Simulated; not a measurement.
I need an atomisation energy of CH5BClN, SMILES NCBCl. Use the program's Python interface. Use (for the species named): r2SCAN, STO-3G basis, multiplicity 1.

`ch5bcln.xyz`
```text
9

N    -0.72990    0.97700   -0.11140
C     0.01730   -0.00740    0.53540
B     0.56050   -1.02690   -0.55270
Cl   -0.48420   -2.02110   -1.57620
H    -0.12980    1.65240   -0.66120
H    -1.22720    1.61770    0.62100
H     0.89140    0.46520    1.09360
H    -0.57370   -0.54930    1.24900
H     1.76400   -1.15380   -0.61460
```

Script `ch5bcln_tae.py`:
```python
from collections import Counter

import dft


def single_point(molecule, charge=0, unpaired=0):
    calc = molecule.calculation().basis(gaussian='STO-3G').functional('r2SCAN')
    if charge:
        calc = calc.charge(charge)
    if unpaired:
        calc = calc.spin('collinear', total=unpaired)
    return calc.run().report['free_energy_ev']

molecule = dft.Crystal.molecule_from_extxyz('ch5bcln.xyz')

unpaired = {'N': 3, 'C': 2, 'B': 1, 'Cl': 1, 'H': 1}
counts = Counter(site.symbol for site in molecule.cartesian_sites)
atom_energy = {s: single_point(dft.Crystal.molecule().atom(s, (0, 0, 0)), 0, unpaired[s]) for s in counts}
whole = single_point(molecule, 0, 0)
for s, e in atom_energy.items():
    print(f'{s:2s} x{counts[s]}  {e:14.5f} eV')
print(f'CH5BClN: {whole:.5f} eV')
split = sum(counts[s] * e for s, e in atom_energy.items()) - whole
print(f'atomisation energy (no zero-point term): {23.060548 * split:.1f} kcal/mol, {split / sum(counts.values()):.3f} eV an atom')
```

```console
$ python ch5bcln_tae.py
N  x1     -1466.05422 eV
C  x1     -1015.79266 eV
B  x1      -659.91808 eV
Cl x1    -12384.27715 eV
H  x5       -12.69301 eV
CH5BClN: -15627.86829 eV
atomisation energy (no zero-point term): 884.6 kcal/mol, 4.262 eV an atom
```

884.6 kcal/mol from the electronic energies, without the zero-point term.

What to keep in mind:
- These settings explore the input space; basis and method may be short of convergence.
- The geometry is a force-field or estimated start, not a minimum of this method, and the basis set is short of its limit. All parts are taken at fixed geometry, without zero-point energy.
- The whole script took 4 s on 1 thread of Arm Neoverse V2, on a shared host, peak memory 0.16 GiB.

(Lines on the test bed's own set-up are left out of the output.)
